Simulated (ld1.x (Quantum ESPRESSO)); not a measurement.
# Pseudopotential generation for Nb: TM, LDA (PW92), part 2 of 2

Task: generate the file, and judge it by its errors in other configurations, its logarithmic derivatives, its ghosts and its cutoff.

ld1.x (Quantum ESPRESSO) 7.5; LDA (PW92), scalar-relativistic. Earlier steps stand in the parts before.

### 3 Transferability test

Nb.test.in reads:

```
 &input
   title='Nb', zed=41., rel=1, dft='PW', iswitch=2,
   config='[Kr] 4d4 5s1 5p0'
 /
 &test
   file_pseudo='Nb.UPF', nconf=10,
   configts(1)='4s2 4p6 4d4 5s1 5p0',
   configts(2)='4s2 4p6 4d4 5s0 5p0',
   configts(3)='4s2 4p6 4d3 5s0 5p0',
   configts(4)='4s2 4p6 4d2 5s0 5p0',
   configts(5)='4s2 4p6 4d3 5s1 5p0',
   configts(6)='4s1 4p6 4d4 5s1 5p0',
   configts(7)='4s2 4p6 4d5 5s0 5p0',
   configts(8)='4s2 4p6 4d1 5s0 5p0',
   configts(9)='4s2 4p6 4d4 5s1 5p0', lsdts(9)=1,
   configts(10)='4s2 4p6 4d4 5s0 5p0', lsdts(10)=1
 /
```

Command:

```console
$ ld1.x < Nb.test.in > Nb.test.out
```

Nb.test.out, the pseudopotential blocks:

```text
     ---------------------- Testing the pseudopotential ----------------------

     Nb
     scalar relativistic calculation

     atomic number is 41.00   valence charge is 13.00
     dft =PW   lsd =0 sic =0 latt =0  beta=0.20 tr2=1.0E-14
     mesh =1227 r(mesh) = 100.62774 xmin = -7.00 dx = 0.01250

     n l     nl             e AE (Ry)        e PS (Ry)    De AE-PS (Ry)
     1 0     4S   1( 2.00)       -4.29700       -4.29704        0.00004
     2 1     4P   1( 6.00)       -2.54390       -2.54393        0.00003
     3 2     4D   1( 4.00)       -0.23575       -0.23575        0.00000
     2 0     5S   1( 1.00)       -0.30832       -0.31012        0.00179
     3 1     5P   1( 0.00)       -0.08972       -0.09031        0.00059

     eps = 7.1E-15  iter = 14

     Etot =   -7631.091569 Ry,   -3815.545785 Ha, -103826.290084 eV
     Etotps =  -167.623159 Ry,     -83.811580 Ha,   -2280.629268 eV

     Ekin =      35.969657 Ry,      17.984829 Ha,     489.392120 eV
     Encl =    -226.239047 Ry,    -113.119523 Ha,   -3078.139043 eV
     Ehrt =      91.996305 Ry,      45.998153 Ha,    1251.673497 eV
     Ecxc =     -69.703477 Ry,     -34.851739 Ha,    -948.364121 eV
     (Ecc =     -53.780150 Ry,     -26.890075 Ha,    -731.716222 eV)
     Epseu=       0.353402 Ry,       0.176701 Ha,       4.808279 eV

     ---------------------- End of pseudopotential test ----------------------

     ---------------------- Testing the pseudopotential ----------------------

     Nb
     scalar relativistic calculation

     atomic number is 41.00   valence charge is 13.00
     dft =PW   lsd =0 sic =0 latt =0  beta=0.20 tr2=1.0E-14
     mesh =1227 r(mesh) = 100.62774 xmin = -7.00 dx = 0.01250

     n l     nl             e AE (Ry)        e PS (Ry)    De AE-PS (Ry)
     1 0     4S   1( 2.00)       -4.77463       -4.78944        0.01481  !
     2 1     4P   1( 6.00)       -3.02356       -3.03717        0.01361  !
     3 2     4D   1( 4.00)       -0.70169       -0.71492        0.01323  !
     2 0     5S   1( 0.00)       -0.71483       -0.73637        0.02154  !
     3 1     5P   1( 0.00)       -0.43445       -0.45973        0.02528  !

     eps = 5.6E-15  iter = 17

     Etot =   -7630.583798 Ry,   -3815.291899 Ha, -103819.381499 eV
     Etotps =  -167.104860 Ry,     -83.552430 Ha,   -2273.577440 eV
     dEtot_ae =       0.507772 Ry
     dEtot_ps =       0.518300 Ry,   Delta E=      -0.010528 Ry

     Ekin =      36.101035 Ry,      18.050517 Ha,     491.179603 eV
     Encl =    -220.005518 Ry,    -110.002759 Ha,   -2993.327562 eV
     Ehrt =      85.871569 Ry,      42.935784 Ha,    1168.342210 eV
     Ecxc =     -69.352040 Ry,     -34.676020 Ha,    -943.582572 eV
     (Ecc =     -53.780150 Ry,     -26.890075 Ha,    -731.716222 eV)
     Epseu=       0.280095 Ry,       0.140047 Ha,       3.810881 eV

     ---------------------- End of pseudopotential test ----------------------

     ---------------------- Testing the pseudopotential ----------------------

     Nb
     scalar relativistic calculation

     atomic number is 41.00   valence charge is 13.00
     dft =PW   lsd =0 sic =0 latt =0  beta=0.20 tr2=1.0E-14
     mesh =1227 r(mesh) = 100.62774 xmin = -7.00 dx = 0.01250

     n l     nl             e AE (Ry)        e PS (Ry)    De AE-PS (Ry)
     1 0     4S   1( 2.00)       -5.58719       -5.60245        0.01526  !
     2 1     4P   1( 6.00)       -3.82330       -3.83808        0.01478  !
     3 2     4D   1( 3.00)       -1.42025       -1.43657        0.01632  !
     2 0     5S   1( 0.00)       -1.26362       -1.30115        0.03753  !
     3 1     5P   1( 0.00)       -0.90638       -0.95321        0.04683  !

     eps = 3.8E-15  iter =  9

     Etot =   -7629.534689 Ry,   -3814.767344 Ha, -103805.107646 eV
     Etotps =  -166.040437 Ry,     -83.020219 Ha,   -2259.095234 eV
     dEtot_ae =       1.556880 Ry
     dEtot_ps =       1.582722 Ry,   Delta E=      -0.025842 Ry

     Ekin =      34.733016 Ry,      17.366508 Ha,     472.566764 eV
     Encl =    -209.180710 Ry,    -104.590355 Ha,   -2846.048549 eV
     Ehrt =      76.735343 Ry,      38.367671 Ha,    1044.037525 eV
     Ecxc =     -68.646485 Ry,     -34.323243 Ha,    -933.983009 eV
     (Ecc =     -53.780150 Ry,     -26.890075 Ha,    -731.716222 eV)
     Epseu=       0.318399 Ry,       0.159199 Ha,       4.332035 eV

     ---------------------- End of pseudopotential test ----------------------

     ---------------------- Testing the pseudopotential ----------------------

     Nb
     scalar relativistic calculation

     atomic number is 41.00   valence charge is 13.00
     dft =PW   lsd =0 sic =0 latt =0  beta=0.20 tr2=1.0E-14
     mesh =1227 r(mesh) = 100.62774 xmin = -7.00 dx = 0.01250

     n l     nl             e AE (Ry)        e PS (Ry)    De AE-PS (Ry)
     1 0     4S   1( 2.00)       -6.54342       -6.55182        0.00839  !
     2 1     4P   1( 6.00)       -4.75906       -4.76865        0.00958  !
     3 2     4D   1( 2.00)       -2.26320       -2.27601        0.01282  !
     2 0     5S   1( 0.00)       -1.89119       -1.94384        0.05265  !
     3 1     5P   1( 0.00)       -1.46184       -1.52844        0.06661  !

     eps = 6.3E-15  iter =  8

     Etot =   -7627.702050 Ry,   -3813.851025 Ha, -103780.173321 eV
     Etotps =  -164.192626 Ry,     -82.096313 Ha,   -2233.954476 eV
     dEtot_ae =       3.389520 Ry
     dEtot_ps =       3.430534 Ry,   Delta E=      -0.041014 Ry

     Ekin =      32.638569 Ry,      16.319284 Ha,     444.070349 eV
     Encl =    -196.357197 Ry,     -98.178599 Ha,   -2671.575768 eV
     Ehrt =      66.921390 Ry,      33.460695 Ha,     910.511893 eV
     Ecxc =     -67.791959 Ry,     -33.895980 Ha,    -922.356596 eV
     (Ecc =     -53.780150 Ry,     -26.890075 Ha,    -731.716222 eV)
     Epseu=       0.396573 Ry,       0.198286 Ha,       5.395645 eV

     ---------------------- End of pseudopotential test ----------------------

     ---------------------- Testing the pseudopotential ----------------------

     Nb
     scalar relativistic calculation

     atomic number is 41.00   valence charge is 13.00
     dft =PW   lsd =0 sic =0 latt =0  beta=0.20 tr2=1.0E-14
     mesh =1227 r(mesh) = 100.62774 xmin = -7.00 dx = 0.01250

     n l     nl             e AE (Ry)        e PS (Ry)    De AE-PS (Ry)
     1 0     4S   1( 2.00)       -4.99087       -4.99467        0.00380
     2 1     4P   1( 6.00)       -3.22850       -3.23288        0.00438
     3 2     4D   1( 3.00)       -0.85302       -0.85815        0.00512  !
     2 0     5S   1( 1.00)       -0.79303       -0.80502        0.01200  !
     3 1     5P   1( 0.00)       -0.49243       -0.50590        0.01347  !

     eps = 5.6E-15  iter = 10

     Etot =   -7630.561826 Ry,   -3815.280913 Ha, -103819.082561 eV
     Etotps =  -167.090392 Ry,     -83.545196 Ha,   -2273.380601 eV
     dEtot_ae =       0.529743 Ry
     dEtot_ps =       0.532767 Ry,   Delta E=      -0.003024 Ry

     Ekin =      34.926464 Ry,      17.463232 Ha,     475.198745 eV
     Encl =    -216.960317 Ry,    -108.480159 Ha,   -2951.895493 eV
     Ehrt =      83.642714 Ry,      41.821357 Ha,    1138.017104 eV
     Ecxc =     -69.105040 Ry,     -34.552520 Ha,    -940.221973 eV
     (Ecc =     -53.780150 Ry,     -26.890075 Ha,    -731.716222 eV)
     Epseu=       0.405787 Ry,       0.202894 Ha,       5.521017 eV

     ---------------------- End of pseudopotential test ----------------------

     ---------------------- Testing the pseudopotential ----------------------

     Nb
     scalar relativistic calculation

     atomic number is 41.00   valence charge is 13.00
     dft =PW   lsd =0 sic =0 latt =0  beta=0.20 tr2=1.0E-14
     mesh =1227 r(mesh) = 100.62774 xmin = -7.00 dx = 0.01250

     n l     nl             e AE (Ry)        e PS (Ry)    De AE-PS (Ry)
     1 0     4S   1( 1.00)       -5.16978       -5.18975        0.01997  !
     2 1     4P   1( 6.00)       -3.38396       -3.39983        0.01588  !
     3 2     4D   1( 4.00)       -0.94053       -0.94396        0.00344
     2 0     5S   1( 1.00)       -0.81328       -0.82666        0.01337  !
     3 1     5P   1( 0.00)       -0.50235       -0.51709        0.01474  !

     eps = 4.0E-15  iter = 11

     Etot =   -7626.378558 Ry,   -3813.189279 Ha, -103762.166304 eV
     Etotps =  -162.898417 Ry,     -81.449208 Ha,   -2216.345868 eV
     dEtot_ae =       4.713011 Ry
     dEtot_ps =       4.724743 Ry,   Delta E=      -0.011732 Ry

     Ekin =      37.834863 Ry,      18.917432 Ha,     514.769537 eV
     Encl =    -214.006151 Ry,    -107.003076 Ha,   -2911.702023 eV
     Ehrt =      81.987309 Ry,      40.993654 Ha,    1115.494166 eV
     Ecxc =     -68.685681 Ry,     -34.342841 Ha,    -934.516303 eV
     (Ecc =     -53.780150 Ry,     -26.890075 Ha,    -731.716222 eV)
     Epseu=      -0.028756 Ry,      -0.014378 Ha,      -0.391244 eV

     ---------------------- End of pseudopotential test ----------------------

     ---------------------- Testing the pseudopotential ----------------------

     Nb
     scalar relativistic calculation

     atomic number is 41.00   valence charge is 13.00
     dft =PW   lsd =0 sic =0 latt =0  beta=0.20 tr2=1.0E-14
     mesh =1227 r(mesh) = 100.62774 xmin = -7.00 dx = 0.01250

     n l     nl             e AE (Ry)        e PS (Ry)    De AE-PS (Ry)
     1 0     4S   1( 2.00)       -4.16737       -4.17180        0.00443
     2 1     4P   1( 6.00)       -2.42084       -2.42426        0.00341
     3 2     4D   1( 5.00)       -0.15413       -0.15670        0.00257
     2 0     5S   1( 0.00)       -0.27246       -0.27702        0.00456
     3 1     5P   1( 0.00)       -0.07346       -0.07590        0.00244

     eps = 8.6E-15  iter = 14

     Etot =   -7630.994586 Ry,   -3815.497293 Ha, -103824.970554 eV
     Etotps =  -167.524210 Ry,     -83.762105 Ha,   -2279.282987 eV
     dEtot_ae =       0.096984 Ry
     dEtot_ps =       0.098950 Ry,   Delta E=      -0.001966 Ry

     Ekin =      36.737517 Ry,      18.368758 Ha,     499.839376 eV
     Encl =    -228.090289 Ry,    -114.045144 Ha,   -3103.326476 eV
     Ehrt =      93.401481 Ry,      46.700740 Ha,    1270.791883 eV
     Ecxc =     -69.846105 Ry,     -34.923052 Ha,    -950.304667 eV
     (Ecc =     -53.780150 Ry,     -26.890075 Ha,    -731.716222 eV)
     Epseu=       0.273187 Ry,       0.136593 Ha,       3.716896 eV

     ---------------------- End of pseudopotential test ----------------------

     ---------------------- Testing the pseudopotential ----------------------

     Nb
     scalar relativistic calculation

     atomic number is 41.00   valence charge is 13.00
     dft =PW   lsd =0 sic =0 latt =0  beta=0.20 tr2=1.0E-14
     mesh =1227 r(mesh) = 100.62774 xmin = -7.00 dx = 0.01250

     n l     nl             e AE (Ry)        e PS (Ry)    De AE-PS (Ry)
     1 0     4S   1( 2.00)       -7.60837       -7.60222       -0.00615  !
     2 1     4P   1( 6.00)       -5.79733       -5.79495       -0.00238
     3 2     4D   1( 1.00)       -3.20403       -3.20554        0.00151
     2 0     5S   1( 0.00)       -2.58186       -2.64950        0.06764  !
     3 1     5P   1( 0.00)       -2.08500       -2.17126        0.08626  !

     eps = 1.3E-15  iter =  7

     Etot =   -7624.975918 Ry,   -3812.487959 Ha, -103743.082417 eV
     Etotps =  -161.458479 Ry,     -80.729240 Ha,   -2196.754523 eV
     dEtot_ae =       6.115651 Ry
     dEtot_ps =       6.164680 Ry,   Delta E=      -0.049029 Ry

     Ekin =      29.856346 Ry,      14.928173 Ha,     406.216286 eV
     Encl =    -181.998074 Ry,     -90.999037 Ha,   -2476.209941 eV
     Ehrt =      56.997897 Ry,      28.498949 Ha,     775.495900 eV
     Ecxc =     -66.831988 Ry,     -33.415994 Ha,    -909.295515 eV
     (Ecc =     -53.780150 Ry,     -26.890075 Ha,    -731.716222 eV)
     Epseu=       0.517338 Ry,       0.258669 Ha,       7.038748 eV

     ---------------------- End of pseudopotential test ----------------------

     ---------------------- Testing the pseudopotential ----------------------

     Nb
     scalar relativistic calculation

     atomic number is 41.00   valence charge is 13.00
     dft =PW   lsd =1 sic =0 latt =0  beta=0.20 tr2=1.0E-14
     mesh =1227 r(mesh) = 100.62774 xmin = -7.00 dx = 0.01250

     n l     nl             e AE (Ry)        e PS (Ry)    De AE-PS (Ry)
     1 0     4S   1( 1.00)       -4.32156       -4.31822       -0.00334
     2 1     4P   1( 3.00)       -2.57588       -2.57351       -0.00237
     3 2     4D   1( 4.00)       -0.28007       -0.27870       -0.00138
     2 0     5S   1( 1.00)       -0.34314       -0.34081       -0.00232
     3 1     5P   1( 0.00)       -0.10784       -0.10648       -0.00136
     1 0     4S   2( 1.00)       -4.18834       -4.18448       -0.00386
     2 1     4P   2( 3.00)       -2.42658       -2.42274       -0.00384
     3 2     4D   2( 0.00)       -0.10725       -0.11419        0.00694  !
     2 0     5S   2( 0.00)       -0.20441       -0.23047        0.02606  !
     3 1     5P   2( 0.00)       -0.03045       -0.03959        0.00914  !

     eps = 9.7E-15  iter = 17

     Etot =   -7631.291379 Ry,   -3815.645689 Ha, -103829.008629 eV
     Etotps =  -167.814991 Ry,     -83.907496 Ha,   -2283.239270 eV
     dEtot_ae =      -0.199809 Ry
     dEtot_ps =      -0.191832 Ry,   Delta E=      -0.007978 Ry

     Ekin =      36.122211 Ry,      18.061106 Ha,     491.467718 eV
     Encl =    -226.801817 Ry,    -113.400909 Ha,   -3085.795923 eV
     Ehrt =      92.459408 Ry,      46.229704 Ha,    1257.974328 eV
     Ecxc =     -69.949451 Ry,     -34.974726 Ha,    -951.710769 eV
     (Ecc =     -53.780150 Ry,     -26.890075 Ha,    -731.716222 eV)
     Epseu=       0.354659 Ry,       0.177329 Ha,       4.825376 eV

     ---------------------- End of pseudopotential test ----------------------

     ---------------------- Testing the pseudopotential ----------------------

     Nb
     scalar relativistic calculation

     atomic number is 41.00   valence charge is 13.00
     dft =PW   lsd =1 sic =0 latt =0  beta=0.20 tr2=1.0E-14
     mesh =1227 r(mesh) = 100.62774 xmin = -7.00 dx = 0.01250

     n l     nl             e AE (Ry)        e PS (Ry)    De AE-PS (Ry)
     1 0     4S   1( 1.00)       -4.81352       -4.82336        0.00984  !
     2 1     4P   1( 3.00)       -3.06970       -3.07929        0.00960  !
     3 2     4D   1( 4.00)       -0.75537       -0.76601        0.01064  !
     2 0     5S   1( 0.00)       -0.75062       -0.76668        0.01606  !
     3 1     5P   1( 0.00)       -0.45597       -0.47762        0.02164  !
     1 0     4S   2( 1.00)       -4.67534       -4.68528        0.00995  !
     2 1     4P   2( 3.00)       -2.91617       -2.92486        0.00868  !
     3 2     4D   2( 0.00)       -0.58853       -0.60463        0.01610  !
     2 0     5S   2( 0.00)       -0.63174       -0.67256        0.04082  !
     3 1     5P   2( 0.00)       -0.37753       -0.42134        0.04381  !

     eps = 2.4E-15  iter = 19

     Etot =   -7630.747320 Ry,   -3815.373660 Ha, -103821.606336 eV
     Etotps =  -167.265257 Ry,     -83.632628 Ha,   -2275.759756 eV
     dEtot_ae =       0.344249 Ry
     dEtot_ps =       0.357902 Ry,   Delta E=      -0.013653 Ry

     Ekin =      36.255093 Ry,      18.127547 Ha,     493.275675 eV
     Encl =    -220.436393 Ry,    -110.218196 Ha,   -2999.189910 eV
     Ehrt =      86.196076 Ry,      43.098038 Ha,    1172.757357 eV
     Ecxc =     -69.555994 Ry,     -34.777997 Ha,    -946.357505 eV
     (Ecc =     -53.780150 Ry,     -26.890075 Ha,    -731.716222 eV)
     Epseu=       0.275960 Ry,       0.137980 Ha,       3.754627 eV

     ---------------------- End of pseudopotential test ----------------------
```

Excitation and ionisation energies from 4s2 4p6 4d4 5s1 5p0, with the error of the potential. Spin-polarised rows fill open shells by Hund's rule and count from the unpolarised reference. The frozen-core shift comes from a second all-electron run, not shown, with the core orbitals held at their reference shape; it is that run's ΔE less the relaxed one.

```csv
valence configuration,charge,ΔE all-electron (eV),error AE − PS (meV),frozen-core shift (meV)
4s2 4p6 4d4 5s0 5p0,+1,6.909,-143,+1.4
4s2 4p6 4d3 5s0 5p0,+2,21.182,-352,+0.1
4s2 4p6 4d2 5s0 5p0,+3,46.117,-558,-0.2
4s2 4p6 4d3 5s1 5p0,+1,7.208,-41,-1.6
4s1 4p6 4d4 5s1 5p0,+1,64.124,-160,+19
4s2 4p6 4d5 5s0 5p0,0,1.320,-27,+2.1
4s2 4p6 4d1 5s0 5p0,+4,83.208,-667,+5.8
4s2 4p6 4d4 5s1 5p0 (spin-polarised),0,-2.719,-109,+0.7
4s2 4p6 4d4 5s0 5p0 (spin-polarised),+1,4.684,-186,+2.2
```

### 4 Does it scatter like the atom?

Taken from the files of the generation run. The phase is arctan(r·u′/u) with u = r·R, unwrapped, with energies in Ry. A pole is an energy at which the radial function vanishes at the test radius. The pseudo phase is shifted by a multiple of π to meet the all-electron one at the reference energy. Levels narrower than the energy grid can be missing from the poles. The last column is the largest difference on the grid between −1 and +1 Ry.

```tsv
channel	radius (bohr)	reference (Ry)	poles AE	poles PS	window around the reference with phases within 0.05 rad (Ry)	largest difference near zero (rad)
s	2.84	-4.30	-4.27, 2.10	-4.27, 2.07	below 4.8	0.020
p	2.84	-2.54	-2.47, 3.21	-2.47, 3.14	the whole range	0.028
d	2.84	-0.24	0.23	0.23	below 1.9	0.003
```

Phases (rad) along the scan:

```tsv
E (Ry)	p AE	p PS	d AE	d PS
-6.00	1.417	1.417	1.426	1.426
-5.48	1.409	1.409	1.419	1.419
-4.96	1.398	1.398	1.411	1.411
-4.44	1.385	1.385	1.401	1.401
-3.92	1.367	1.367	1.390	1.390
-3.40	1.338	1.338	1.376	1.376
-2.88	1.245	1.245	1.357	1.357
-2.36	-1.677	-1.677	1.332	1.332
-1.84	-1.794	-1.794	1.293	1.293
-1.32	-1.856	-1.857	1.223	1.223
-0.80	-1.939	-1.940	1.026	1.026
-0.28	-2.091	-2.094	-0.677	-0.677
0.24	-2.487	-2.499	-1.576	-1.575
0.76	-3.570	-3.598	-1.750	-1.747
1.28	-4.274	-4.286	-1.897	-1.887
1.80	-4.505	-4.513	-2.170	-2.132
2.32	-4.612	-4.618	-3.065	-2.880
2.84	-4.678	-4.683	-4.127	-4.015
3.36	-4.726	-4.732	-4.442	-4.394
3.88	-4.767	-4.774	-4.568	-4.538
4.40	-4.808	-4.819	-4.639	-4.614
4.92	-4.857	-4.873	-4.687	-4.664
```

### 5 Plane-wave convergence, by spherical Bessel functions

A separate test, outside the generator: the pseudo-atom's Hamiltonian at the reference potential is diagonalised in spherical Bessel functions j_l(qr) that vanish at 20 bohr, with q² up to the cutoff.

All-electron valence levels (Ry): 4s -4.2970, 5s -0.3083, 4d -0.2357, 4p -2.5439, 5p -0.0897. The lowest levels of each channel (Ry) by cutoff; the last column sums, over occupied levels, occupation times the distance from the level at 400 Ry. A positive value at high cutoff is not a bound level.

```tsv
cutoff (Ry)	s #1	s #2	d #1	p #1	p #2	f #1	Σ f·Δε (mRy)
8	-3.6623	-0.2506	-0.0322	-2.0850	-0.0629	0.1044	4896.4
15	-3.8653	-0.2639	-0.1704	-2.4761	-0.0864	0.1044	1578.3
21	-4.1142	-0.2877	-0.2274	-2.4872	-0.0878	0.1044	762.0
35	-4.2668	-0.3065	-0.2357	-2.5177	-0.0889	0.1044	221.6
45	-4.2710	-0.3074	-0.2357	-2.5363	-0.0898	0.1044	101.1
60	-4.2809	-0.3082	-0.2357	-2.5422	-0.0902	0.1044	44.6
80	-4.2935	-0.3096	-0.2357	-2.5426	-0.0902	0.1044	15.5
90	-4.2957	-0.3100	-0.2357	-2.5430	-0.0902	0.1044	8.3
110	-4.2960	-0.3100	-0.2358	-2.5438	-0.0903	0.1044	3.1
140	-4.2967	-0.3101	-0.2358	-2.5439	-0.0903	0.1044	1.0
160	-4.2970	-0.3101	-0.2358	-2.5439	-0.0903	0.1044	0.4
200	-4.2970	-0.3101	-0.2358	-2.5439	-0.0903	0.1044	0.1
400	-4.2970	-0.3101	-0.2358	-2.5439	-0.0903	0.1044	0.0
```

The sum stays within 10 mRy from 90 Ry and within 1 mRy from 160 Ry. The sum leaves out empty levels, which can need more. Ghost test: no level below the all-electron spectrum of its channel (s, d, p, f tested).

### 6 What came out

What follows sums up all 2 parts.

```
                                                quantity                              value
               cutoffs for 10 and 1 mRy, occupied levels                   90 Ry and 160 Ry
                                            bound ghosts                         none found
                       largest miss of a reference level                        24 meV (5s)
         largest test error (AE − PS), unpolarised tests  -667 meV, for 4s2 4p6 4d1 5s0 5p0
largest phase difference near zero energy, channels read                          0.028 rad
```

What this shows: The worst unpolarised test, 4s2 4p6 4d1 5s0 5p0, is off by 667 meV on 83.2 eV; by total energies transferability rates as poor. That test lies far up in energy; among those under 40 eV, nearer to bonding, the largest error is 352 meV. Freezing the core alone would shift it much less, so the error comes from the pseudisation. The potential is hard: the looser tolerance needs 90 Ry. The slowest occupied level is 4s: taken alone it needs 120 Ry to come within 1 mRy, against 90 Ry for 4p. It is free of bound ghosts as far as tested. Near zero energy the phases of the channels with partial waves agree within 0.028 rad. All of this concerns the isolated atom, not yet a solid.

The calculation behind this needed 3.9 s (wall time) on one thread of Arm Neoverse N1. The machine was shared with other jobs, which can slow a run.
